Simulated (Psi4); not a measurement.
# PBE/def2-TZVP (density fitting, sweep point 5) run of C7H8OSi (SMILES C1=C[C@H]2C=C[Si@H](C=C2)O1)

What is the vertical ionisation energy of C7H8OSi at PBE/def2-TZVP (density fitting, sweep point 5)? 

The calculation is run with Psi4 1.11.

5 further runs of the same task are left out: 5 set aside as unsound or not needed.

## 1. The structure to begin with

C7H8OSi has 17 atoms, charge 0, and is taken as a singlet. SMILES: `C1=C[C@H]2C=C[Si@H](C=C2)O1`. The shape is that of a GFN2-xTB optimisation.

Some bond lengths: C1–C2 1.327 Å, C2–C3 1.520 Å, C3–C4 1.510 Å, C4–C5 1.328 Å, C5–Si6 1.881 Å, Si6–C7 1.881 Å, C3–C8 1.510 Å, C7–C8 1.328 Å, C1–O9 1.347 Å, Si6–O9 1.655 Å, C1–H10 1.085 Å, C2–H11 1.079 Å, C3–H12 1.093 Å, C4–H13 1.084 Å, C5–H14 1.080 Å, Si6–H15 1.447 Å. Some angles: C1–C2–C3 126.8°, C2–C1–O9 127.9°, C2–C3–C4 108.9°, C2–C3–C8 108.9°, C4–C3–C8 113.4°, C3–C4–C5 122.1°, C4–C5–Si6 113.5°, C5–Si6–C7 99.1°, C5–Si6–O9 105.1°, C7–Si6–O9 105.1°.

## 2. The energy at PBE/def2-TZVP (density fitting, sweep point 5)

The input, job.inp:

```
memory 3300 mb

molecule mol {
  0 1
  C     -0.712480    -1.787710     0.000000
  C     -1.463190    -0.692980     0.000000
  C     -0.974110     0.746540     0.000000
  C     -0.182880     0.993460     1.262520
  C      1.043590     0.513140     1.431360
  Si     1.636060    -0.553320     0.000000
  C      1.043590     0.513140    -1.431360
  C     -0.182880     0.993460    -1.262520
  O      0.632490    -1.869280     0.000000
  H     -1.174010    -2.769640     0.000000
  H     -2.533590    -0.830010     0.000000
  H     -1.852770     1.397450     0.000000
  H     -0.688340     1.569390     2.028920
  H      1.581610     0.700160     2.348370
  H      2.933610    -1.193370     0.000000
  H      1.581610     0.700160    -2.348370
  H     -0.688340     1.569390    -2.028920
  symmetry c1
}

set globals {
  puream               true
  scf_type             df
  dft_radial_points    75
  dft_spherical_points 302
}

energy("pbe/def2-TZVP")
```

The run is started by

```sh
psi4 -n 1 job.inp job.out
```

job.out:

```text
[...]
  Running in c1 symmetry.
[...]
  Nuclear repulsion =  520.892739533464123
[...]
  Multiplicity = 1
[...]
  Nalpha       = 36
  Nbeta        = 36
[...]
    Number of basis functions: 333
[...]
   @DF-RKS iter   1:  -634.76329119413390    7.39092e-01   4.26351e-03 ADIIS/DIIS
[...]
   @DF-RKS iter  11:  -635.79603480432286   -1.29575e-07   3.90547e-07 DIIS
[...]
    Orbital Energies [Eh]
    ---------------------
    Doubly Occupied:
       1A    -65.408793     2A    -18.765169     3A     -9.929400
       4A     -9.903738     5A     -9.894274     6A     -9.894268
       7A     -9.877611     8A     -9.867359     9A     -9.867359
      10A     -5.054759    11A     -3.466746    12A     -3.463812
      13A     -3.463461    14A     -0.956181    15A     -0.767674
      16A     -0.685656    17A     -0.682203    18A     -0.615077
      19A     -0.561092    20A     -0.512083    21A     -0.478647
      22A     -0.461910    23A     -0.451754    24A     -0.414062
      25A     -0.400346    26A     -0.378851    27A     -0.367304
      28A     -0.360926    29A     -0.339072    30A     -0.326565
      31A     -0.303877    32A     -0.274531    33A     -0.266603
      34A     -0.241650    35A     -0.231551    36A     -0.191459
[...]
  @DF-RKS Final Energy:  -635.79603480432286
   => Energetics <=
    Nuclear Repulsion Energy =            520.8927395334641233
    One-Electron Energy =               -1905.1827243250500032
    Two-Electron Energy =                 818.5371863538898651
    DFT Exchange-Correlation Energy =     -70.0432363666267577
    Empirical Dispersion Energy =           0.0000000000000000
    VV10 Nonlocal Energy =                  0.0000000000000000
    Total Energy =                       -635.7960348043228578
[...]
 Multipole Moments:
 ------------------------------------------------------------------------------------
     Multipole            Electronic (a.u.)      Nuclear  (a.u.)        Total (a.u.)
 ------------------------------------------------------------------------------------
 L = 1.  Multiply by 2.5417464519 to convert [e a0] to [Debye]
 Dipole X            :          2.6093624           -2.8459419           -0.2365795
 Dipole Y            :         -2.2446346            2.6487143            0.4040797
 Dipole Z            :          0.0000000            0.0000000            0.0000000
 Magnitude           :                                                    0.4682416
[...]
```

Wall time 2 min (1 thread of Intel Xeon Platinum 8259CL at 2.50GHz (Skylake/Cascade Lake), shared host); peak memory 2.3 GiB.

## 3. The doublet cation

The input, input.dat:

```
memory 3.3 GB

molecule mol {
  1 2
  C     -0.712480    -1.787710     0.000000
  C     -1.463190    -0.692980     0.000000
  C     -0.974110     0.746540     0.000000
  C     -0.182880     0.993460     1.262520
  C      1.043590     0.513140     1.431360
  Si     1.636060    -0.553320     0.000000
  C      1.043590     0.513140    -1.431360
  C     -0.182880     0.993460    -1.262520
  O      0.632490    -1.869280     0.000000
  H     -1.174010    -2.769640     0.000000
  H     -2.533590    -0.830010     0.000000
  H     -1.852770     1.397450     0.000000
  H     -0.688340     1.569390     2.028920
  H      1.581610     0.700160     2.348370
  H      2.933610    -1.193370     0.000000
  H      1.581610     0.700160    -2.348370
  H     -0.688340     1.569390    -2.028920
  symmetry c1
}

set basis def2-TZVP
set reference uks
set puream true
set scf_type df
set dft_radial_points 75
set dft_spherical_points 302
set maxiter 100

energy('pbe')
```

The run is started by

```sh
psi4 -i input.dat -o output.dat -n 1
```

output.dat:

```text
[...]
  Running in c1 symmetry.
[...]
  Nuclear repulsion =  520.892739533464123
[...]
  Multiplicity = 2
[...]
  Nalpha       = 36
  Nbeta        = 35
[...]
    Number of basis functions: 333
[...]
   @DF-UKS iter   1:  -634.72051009315408    7.81874e-01   3.73227e-03 ADIIS/DIIS
[...]
   @DF-UKS iter  12:  -635.50537503741975   -7.86345e-07   9.06315e-07 DIIS
[...]
   @S^2 Observed:                7.520605922E-01
[...]
    Orbital Energies [Eh]
    ---------------------
    Alpha Occupied:
       1A    -65.598990     2A    -18.991998     3A    -10.159800
       4A    -10.114180     5A    -10.098743     6A    -10.084385
       7A    -10.084378     8A    -10.062432     9A    -10.062431
      10A     -5.245795    11A     -3.658242    12A     -3.655329
      13A     -3.653401    14A     -1.176405    15A     -0.968481
      16A     -0.903791    17A     -0.871800    18A     -0.814060
      19A     -0.767260    20A     -0.699209    21A     -0.675367
      22A     -0.661469    23A     -0.649296    24A     -0.610585
      25A     -0.600405    26A     -0.573033    27A     -0.564684
      28A     -0.548124    29A     -0.543093    30A     -0.520144
      31A     -0.492353    32A     -0.470829    33A     -0.467909
      34A     -0.434478    35A     -0.421522    36A     -0.408802
[...]
  @DF-UKS Final Energy:  -635.50537503741975
   => Energetics <=
    Nuclear Repulsion Energy =            520.8927395334641233
    One-Electron Energy =               -1890.9857362381658277
    Two-Electron Energy =                 804.3149525444064238
    DFT Exchange-Correlation Energy =     -69.7273308771243876
    Empirical Dispersion Energy =           0.0000000000000000
    VV10 Nonlocal Energy =                  0.0000000000000000
    Total Energy =                       -635.5053750374197534
[...]
 Multipole Moments:
 ------------------------------------------------------------------------------------
     Multipole            Electronic (a.u.)      Nuclear  (a.u.)        Total (a.u.)
 ------------------------------------------------------------------------------------
 L = 1.  Multiply by 2.5417464519 to convert [e a0] to [Debye]
 Dipole X            :          2.0389499           -2.8459419           -0.8069921
 Dipole Y            :         -2.4105308            2.6487143            0.2381835
 Dipole Z            :         -0.0000000            0.0000000           -0.0000000
 Magnitude           :                                                    0.8414081
[...]
```

Wall time 3.5 min (1 thread of Intel Xeon Platinum 8259CL at 2.50GHz (Skylake/Cascade Lake), shared host); peak memory 2.3 GiB.

## 4. Results

Level: PBE/def2-TZVP (density fitting, sweep point 5).

| quantity | value |
| --- | --- |
| singlet C7H8OSi: total energy | -635.79603 Eh |
| singlet C7H8OSi: dipole moment | 1.19 D |
| singlet C7H8OSi: HOMO energy | -5.21 eV |
| singlet C7H8OSi: LUMO energy | -1.91 eV |
| singlet C7H8OSi: HOMO–LUMO gap | 3.30 eV |
| doublet cation: total energy | -635.50538 Eh |
| doublet cation: HOMO energy (highest over α and β) | -11.12 eV |
| doublet cation: LUMO energy (lowest over α and β) | -10.58 eV |
| doublet cation: ⟨S²⟩ | 0.752 |
| vertical ionisation energy (to the doublet cation) | 7.909 eV |

What this shows: The vertical ionisation energy comes to 7.91 eV (182 kcal/mol). −ε(HOMO) before ionisation, 5.21 eV, is 2.70 eV below this ionisation energy.
